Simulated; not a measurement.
# Sb2MoC3: a trial structure relaxed, part 3 of 4

The task: take a trial cell of Sb2MoC3 to zero force and stress, then test the end with a random kick.

DFT PBE, scalar-relativistic, plane waves, PAW.

### Step 6. Changed: xc revpbe, occupations.method cold, occupations.width 0.01

File input.yaml:

```yaml
crystal:
  lattice:
    - [5.8593775984, 0.0, 0.0]
    - [-2.9296887992, 5.0743698505, 0.0]
    - [0.0, 0.0, 3.0564377865]
  atoms:
    - { symbol: Sb, position: [0.3333333333, 0.6666666667, 0.0] }
    - { symbol: Sb, position: [0.6666666667, 0.3333333333, 0.0] }
    - { symbol: Mo, position: [0.0, 0.0, 0.0], spin: 2.52 }
    - { symbol: C, position: [0.5, 0.0, 0.5] }
    - { symbol: C, position: [0.5, 0.5, 0.5] }
    - { symbol: C, position: [0.0, 0.5, 0.5] }
basis:
  ecutwfc: 420
kpoints:
  mp_grid: { grid: [6, 6, 12] }
hamiltonian:
  xc: revpbe
scf:
  occupations: { method: cold, width: 0.01 }
output:
  forces: true
  eigenvalues: true
  stress: true
magnetization:
  spin_polarized: true
```

Command:

```
$ dft run input.yaml --threads 1 --pin off --max-ram 2048MiB --backend cpu --events-out ev --progress --plain --runs-dir out
```

The program printed:

```text
Warning: RAYON_NUM_THREADS=1 ignored (pool sized by the plan → 1); use --threads N
Engine: dft, aarch64-unknown-linux-gnu
Pseudopotentials: kind: paw
Pseudopotential: Sb, paw, valence charge 15, recommended cutoff 420 eV (normal), Sb.paw
Pseudopotential: Mo, paw, valence charge 14, recommended cutoff 420 eV (normal), Mo.paw
Pseudopotential: C, paw, valence charge 4, recommended cutoff 420 eV (normal), C.paw
Functional definition: revPBE
  parameter kappa = 1.245
  parameter beta = 0.06672455060314922
  exchange = pbe_x(kappa = kappa, mu = beta*pi^2/3)
  correlation = pbe_c(beta = beta)
Crystal: 6 atoms, lattice volume = 90.876 Å³
Basis set: ecut = 420 eV, 1715 PW (Γ), exchange–correlation on 80×80×48 points (8 copies of the dense FFT grid, shifted against one another)
Bands: 36, of which v1, the nominal top of the filled ones, is band 28 counted from 1 (27 counted from 0)
Symmetry: 24 space group operations
Space group: P6/mmm (ITA 191), of the structure as read, at distance tolerance 4.5e-5 Å
Magnetic group: BNS 191.233 (UNI 1463), of the structure as read, at distance tolerance 4.5e-5 Å
k-points: 49 of 432
Non-local potential: Sb, projectors of the file, l = 0: 2, l = 1: 2, l = 2: 2, l = 3: 2
Non-local potential: Mo, projectors of the file, l = 0: 3, l = 1: 2, l = 2: 2, l = 3: 1
Non-local potential: C, projectors of the file, l = 0: 2, l = 1: 2, l = 2: 1
PAW form: soft (Blöchl's): semilocal exchange-correlation on the pseudo side does not see the compensation charge
PAW frozen core: Sb, regenerated for the run's functional, and the local potential with it (the file was generated under x = pbe(κ = 0.804, μ = 0.2195149727645171), c = pbe(β = 0.06672455060314922))
PAW frozen core: Mo, regenerated for the run's functional, and the local potential with it (the file was generated under x = pbe(κ = 0.804, μ = 0.2195149727645171), c = pbe(β = 0.06672455060314922))
PAW frozen core: C, regenerated for the run's functional, and the local potential with it (the file was generated under x = pbe(κ = 0.804, μ = 0.2195149727645171), c = pbe(β = 0.06672455060314922))
PAW one-centre angular grid: Sb, 590 points (default); XC on 64 Gauss nodes
PAW one-centre angular grid: Mo, 590 points (default); XC on 64 Gauss nodes
PAW one-centre angular grid: C, 110 points (default); XC on 64 Gauss nodes
Initial density: superposition of atomic densities (chi_scale 0.1, normalization cell)
Starting moments: Σ|m| = 2.52 μB on 1 of 6 sites
Initial wavefunctions: pseudopotential atomic-orbital guess
Functional: x = revpbe(κ = 1.245, μ = 0.2195149727645171), c = pbe(β = 0.06672455060314922)
SCF iter   1: F=—  HF=-18686.302352 eV  |F-HF|=—  |Δ(HF+E_count)|=         —  Δρ=6.20e-2 (↑6.20e-2 ↓6.06e-2)  dr2=2.82e1  dr2_m=7.87e-2  M=1.961 μB ∫|m|=2.415 μB  β_m=0.30  ethr=3.10e-3  ⟨swp⟩=6.6  Hψ=14284  notcnv=0
Mixer restart at iter 1: flushing history
preconditioner: auto → Kerker (q_TF=auto, 2.517 Å⁻¹)  [metal: Δε(μ)=0.002 eV  Ē_g=7.956 eV  σ=0.010 eV  W_gap=0.10  n_scr=32 (ndim 8)  ℏωp=20.6 eV  f_vac=0.000  D(μ)=4.54/eV (n_scr^D=44)]
spin=Collinear: Kerker preconditioning applied to the charge; magnetization (m = ρ↑ − ρ↓) channel mixes plain (no charge-response kernel on spin).
SCF iter   2: F=—  HF=-18684.357980 eV  |F-HF|=—  |Δ(HF+E_count)|=    1.94e0  Δρ=3.38e-2 (↑3.01e-2 ↓3.38e-2)  dr2=7.59e0  dr2_m=3.08e-2  M=2.058 μB ∫|m|=2.713 μB  β_m=0.45  ethr=3.10e-3  ⟨swp⟩=2.5  Hψ=6264  notcnv=0  defer=192
SCF iter   3: F=—  HF=-18683.206291 eV  |F-HF|=—  |Δ(HF+E_count)|=    1.15e0  Δρ=1.26e-2 (↑1.26e-2 ↓1.01e-2)  dr2=2.02e-1  dr2_m=3.07e-2  M=2.268 μB ∫|m|=3.031 μB  β_m=0.69  ethr=3.10e-3  ⟨swp⟩=2.5  Hψ=5776  notcnv=0  defer=207
SCF iter   4: F=—  HF=-18683.379246 eV  |F-HF|=—  |Δ(HF+E_count)|=         —  Δρ=5.52e-3 (↑5.52e-3 ↓3.26e-3)  dr2=4.20e-2  dr2_m=6.53e-3  M=2.211 μB ∫|m|=3.218 μB  β_m=0.69  ethr=3.61e-4  ⟨swp⟩=2.0  Hψ=7454  notcnv=0  defer=210
Mixer restart at iter 4: flushing history
SCF iter   5: F=—  HF=-18683.398988 eV  |F-HF|=—  |Δ(HF+E_count)|=   1.97e-2  Δρ=2.88e-3 (↑2.88e-3 ↓1.54e-3)  dr2=1.78e-2  dr2_m=1.96e-3  M=2.217 μB ∫|m|=3.276 μB  β_m=0.84  ethr=7.49e-5  ⟨swp⟩=2.1  Hψ=4565  notcnv=0  defer=212
SCF iter   6: F=—  HF=-18683.398795 eV  |F-HF|=—  |Δ(HF+E_count)|=   1.93e-4  Δρ=1.94e-3 (↑1.27e-3 ↓1.94e-3)  dr2=2.71e-3  dr2_m=1.58e-3  M=2.313 μB ∫|m|=3.415 μB  β_m=0.92  ethr=3.18e-5  ⟨swp⟩=2.7  Hψ=6317  notcnv=0  defer=210
SCF iter   7: F=—  HF=-18683.401507 eV  |F-HF|=—  |Δ(HF+E_count)|=   2.71e-3  Δρ=1.03e-3 (↑6.19e-4 ↓1.03e-3)  dr2=1.21e-3  dr2_m=4.59e-4  M=2.327 μB ∫|m|=3.438 μB  β_m=0.96  ethr=4.83e-6  ⟨swp⟩=2.2  Hψ=6753  notcnv=0  defer=201
SCF iter   8: F=—  HF=-18683.401789 eV  |F-HF|=—  |Δ(HF+E_count)|=   2.82e-4  Δρ=5.57e-4 (↑4.03e-4 ↓5.57e-4)  dr2=1.97e-4  dr2_m=1.68e-4  M=2.336 μB ∫|m|=3.469 μB  β_m=0.98  ethr=2.16e-6  ⟨swp⟩=2.0  Hψ=5094  notcnv=0  defer=201
SCF iter   9: F=—  HF=-18683.402200 eV  |F-HF|=—  |Δ(HF+E_count)|=   4.12e-4  Δρ=1.10e-3 (↑1.10e-3 ↓9.59e-4)  dr2=2.71e-4  dr2_m=8.07e-4  M=2.385 μB ∫|m|=3.542 μB  β_m=0.78  ethr=3.52e-7  ⟨swp⟩=2.3  Hψ=5085  notcnv=0  defer=200  recentre
SCF iter  10: F=-18683.401822 eV  HF=-18683.401839 eV  |F-HF|=1.70e-5  |Δ(HF+E_count)|=   3.61e-4  Δρ=5.21e-4 (↑5.21e-4 ↓4.87e-4)  dr2=5.43e-5  dr2_m=1.88e-4  M=2.348 μB ∫|m|=3.490 μB  β_m=0.87  ethr=3.52e-7  ⟨swp⟩=1.3  Hψ=3632  notcnv=0  defer=200
SCF iter  11: F=-18683.402185 eV  HF=-18683.402265 eV  |F-HF|=8.03e-5  |Δ(HF+E_count)|=   4.26e-4  Δρ=1.12e-3 (↑1.12e-3 ↓8.88e-4)  dr2=2.33e-4  dr2_m=7.88e-4  M=2.391 μB ∫|m|=3.551 μB  β_m=0.93  ethr=9.70e-8  ⟨swp⟩=2.0  Hψ=5513  notcnv=0  defer=200
SCF iter  12: F=-18683.402505 eV  HF=-18683.402262 eV  |F-HF|=2.43e-4  |Δ(HF+E_count)|=   3.01e-6  Δρ=7.85e-4 (↑7.85e-4 ↓6.35e-4)  dr2=1.44e-4  dr2_m=3.89e-4  M=2.410 μB ∫|m|=3.587 μB  β_m=0.89  ethr=9.70e-8  ⟨swp⟩=2.0  Hψ=6447  notcnv=0  defer=200
SCF iter  13: F=-18683.402278 eV  HF=-18683.402884 eV  |F-HF|=6.06e-4  |Δ(HF+E_count)|=   6.21e-4  Δρ=4.82e-4 (↑4.11e-4 ↓4.82e-4)  dr2=8.79e-4  dr2_m=1.00e-4  M=2.417 μB ∫|m|=3.642 μB  β_m=0.98  ethr=9.70e-8  ⟨swp⟩=2.6  Hψ=8182  notcnv=0  defer=200
SCF iter  14: F=-18683.402287 eV  HF=-18683.402416 eV  |F-HF|=1.30e-4  |Δ(HF+E_count)|=         —  Δρ=7.29e-4 (↑7.29e-4 ↓4.26e-4)  dr2=3.84e-4  dr2_m=2.42e-4  M=2.410 μB ∫|m|=3.588 μB  β_m=0.98  ethr=9.70e-8  ⟨swp⟩=2.5  Hψ=7361  notcnv=0  defer=200
Mixer restart at iter 14: flushing history
iteration 14: the input's own smearing fills from here on; a Gaussian of 0.01 eV has filled iterations ahead of it
SCF iter  15: F=—  HF=-18683.402761 eV  |F-HF|=—  |Δ(HF+E_count)|=   3.45e-4  S|Δr|=    0.00e0  Δρ=4.99e-4 (↑2.58e-4 ↓4.99e-4)  dr2=1.36e-3  dr2_m=2.40e-5  M=2.417 μB ∫|m|=3.604 μB  β_m=0.88  ethr=9.70e-8  ⟨swp⟩=2.1  Hψ=6665  notcnv=0  defer=200
SCF iter  16: F=—  HF=-18683.402728 eV  |F-HF|=—  |Δ(HF+E_count)|=   3.31e-5  S|Δr|=    0.00e0  Δρ=5.37e-4 (↑5.37e-4 ↓1.17e-4)  dr2=5.10e-4  dr2_m=6.91e-5  M=2.417 μB ∫|m|=3.613 μB  β_m=0.87  ethr=9.70e-8  ⟨swp⟩=2.1  Hψ=6461  notcnv=0  defer=200
SCF iter  17: F=—  HF=-18683.402757 eV  |F-HF|=—  |Δ(HF+E_count)|=   2.89e-5  S|Δr|=    0.00e0  Δρ=2.34e-4 (↑2.34e-4 ↓3.62e-5)  dr2=9.69e-5  dr2_m=1.33e-5  M=2.417 μB ∫|m|=3.624 μB  β_m=0.94  ethr=9.70e-8  ⟨swp⟩=2.0  Hψ=6045  notcnv=0  defer=200
SCF iter  18: F=—  HF=-18683.402764 eV  |F-HF|=—  |Δ(HF+E_count)|=   7.03e-6  S|Δr|=    0.00e0  Δρ=6.18e-5 (↑6.18e-5 ↓1.03e-5)  dr2=7.81e-6  dr2_m=8.33e-7  M=2.416 μB ∫|m|=3.630 μB  β_m=0.97  ethr=9.70e-8  ⟨swp⟩=2.0  Hψ=4884  notcnv=0  defer=200
SCF iter  19: F=—  HF=-18683.402764 eV  |F-HF|=—  |Δ(HF+E_count)|=   2.87e-7  S|Δr|=    0.00e0  Δρ=1.34e-5 (↑1.34e-5 ↓6.64e-6)  dr2=1.76e-7  dr2_m=7.10e-8  M=2.416 μB ∫|m|=3.631 μB  β_m=0.98  ethr=1.39e-8  ⟨swp⟩=2.0  Hψ=4089  notcnv=0  defer=200
SCF iter  20: F=-18683.402765 eV  HF=-18683.402765 eV  |F-HF|=1.23e-9  |Δ(HF+E_count)|=   7.89e-8  S|Δr|=    0.00e0  Δρ=2.75e-6 (↑2.15e-6 ↓2.75e-6)  dr2=8.16e-9  dr2_m=4.00e-9  M=2.416 μB ∫|m|=3.632 μB  ethr=1.79e-10  ⟨swp⟩=10.6  Hψ=14322  notcnv=0
SCF 1 converged in 20 iterations: F = -18683.402765 eV  dr2 = 8.16e-9
this state was not tested for a lower state beside it, because cold or Methfessel-Paxton smearing, or corrected tetrahedra, fill the levels in a way that the test cannot read (fill_not_monotonic; see scf.lower_state_search)
SCF converged after 20 iterations
Magnetization: 2.4157 μB (29.2079 up, 26.7921 down)
Absolute magnetization: 3.6335 μB (∫|ρ↑−ρ↓|, with the PAW one-centre terms)
Spin contamination: 0.4386 ħ² per cell (⟨S²⟩ above its minimum at these occupations)
Per-site moments (μB) at R_I (Å): [(-0.003889133807776682, 0.9403261615325816), (-0.0038891338077766844, 0.9403261615325816), (2.499919687925454, 1.26078058693125), (-0.15063887839512366, 0.9403261615325816), (-0.15063887839512366, 0.9403261615325819), (-0.15063887839512355, 0.9403261615325816)]
Free energy (F): -18683.402765 eV
Harris-Foulkes:  -18683.402765 eV  (|F-HF|=1.23e-9)
Internal energy: -18683.402702 eV  (E = F + TS)
E sigma→0 (E₀):  -18683.402744 eV
Entropy (-TS):   -0.000062 eV (-0.010 meV/atom)
Fermi energy:    12.854588 eV
--- Per-component energies (eV) ---
  E_band       = -351.853202
  E_kinetic    = 1106.232063
  E_local      = -4147.151543  (includes V_loc(G=0)·N_el)
  E_nonlocal   = 959.721116
  E_hartree    = 1741.562581
  E_xc         = -599.463022
  E_vxc        = -592.668945  (∫ρ·V_xc dr)
  E_paw        = -12675.601322  (= ΣΔE_a)
  E_vpaw       = -1161.111902  (= ΣTr[D̂ρ^β])
  E_aug_tail   = 0.000045  (compensation charges beyond the density's cutoff)
  E_ewald      = -5068.588208
  E_core_change = -0.114414  (= ΣΔE_core)
  E_smearing   = -0.000062  (= −TS)
  E_closure    = 0.000000  (closes the sum)
  Σ components = -18683.402765   (vs F -18683.402765, Δ=0.00e0)
--- Forces (eV/Å), atoms counted from 1 ---
  atom   1  Sb     0.00000000    -0.00000000    -0.00000000
  atom   2  Sb    -0.00000000     0.00000000     0.00000000
  atom   3  Mo     0.00000000    -0.00000000     0.00000000
  atom   4  C     -0.00000000     0.00000000    -0.00000000
  atom   5  C      0.00000000    -0.00000000     0.00000000
  atom   6  C      0.00000000     0.00000000     0.00000000
  max |Σ_I F_I| component: 6.31e-30 eV/Å
--- Stress (GPa, compression-positive) ---
        2.059461       0.000000       0.000000
        0.000000       2.059461       0.000000
        0.000000       0.000000       2.830643
  P = ⅓ Tr σ = 2.3165 GPa (23.165 kbar)
--- Band table (eV; the first three rows and the last of 98) ---
  k-point 0 ↑: bands = ["-48.9718", "-23.2016", "-23.2016", "-22.8310", "-16.7257", "-16.7027", "-16.6323", "-16.6323", "-16.5983", "-16.5983", "-16.5768", "-16.5768", "-16.5527", "-16.5527", "-2.8065", "1.2354", "1.7144", "1.7144", "7.4999", "7.4999", "9.7526", "10.3316", "11.4788", "11.4788", "12.0120", "12.4420", "12.4420", "12.8414", "12.9297", "12.9297", "13.0774", "13.0774", "13.6453", "17.4424", "17.4424", "17.7332"]
  k-point 1 ↑: bands = ["-48.9700", "-23.1995", "-23.1995", "-22.8523", "-16.7123", "-16.6887", "-16.6318", "-16.6318", "-16.5977", "-16.5977", "-16.5826", "-16.5826", "-16.5581", "-16.5581", "-2.7003", "1.3478", "1.8124", "1.8124", "7.6002", "7.6002", "9.1934", "10.0941", "11.3636", "11.3636", "12.1558", "12.3051", "12.3051", "12.6677", "12.6677", "13.0253", "13.0253", "13.5746", "13.6985", "15.3793", "17.8834", "17.8834"]
  k-point 2 ↑: bands = ["-48.9650", "-23.1938", "-23.1938", "-22.9101", "-16.6755", "-16.6506", "-16.6305", "-16.6305", "-16.5983", "-16.5983", "-16.5960", "-16.5960", "-16.5730", "-16.5730", "-2.3816", "1.6867", "2.1021", "2.1021", "7.5144", "7.8897", "7.8897", "10.6710", "10.7056", "10.7056", "12.0199", "12.0199", "12.1929", "12.1929", "12.3499", "13.0316", "13.2327", "13.2327", "13.8494", "14.7151", "18.0356", "18.0356"]
  k-point 48 ↓: bands = ["-47.3287", "-21.5597", "-21.2471", "-21.2471", "-16.6692", "-16.6507", "-16.6507", "-16.6413", "-16.6319", "-16.6124", "-16.6124", "-16.5770", "-16.5046", "-16.5046", "1.3901", "1.3901", "2.9085", "2.9085", "3.8067", "6.5265", "8.6084", "8.6084", "10.6970", "10.9969", "10.9969", "11.7539", "11.7539", "12.4285", "13.6457", "13.6850", "13.6850", "14.1006", "14.1006", "15.5473", "17.6789", "18.4747"]
```

It took 41 s on 1 thread of Arm Neoverse V1, shared host; peak memory 0.53 GiB.

```
    run     ending   energy change  pressure (GPa)  gap (eV)  abs. moment (μB)  force (eV/Å)  cycles     time
 step 5  converged               -             0.0      0.00              3.32          0.00       -  3.1 min
variant  converged  not comparable             2.3      0.00              3.63          0.00      20     41 s
```

After a change of functional the difference of the totals has no physical meaning; the pressure goes from 0.0 to 2.3 GPa and the absolute moment goes from 3.32 to 3.63 μB. The smearing changed too.

(Part 3 of 4 ends here.)
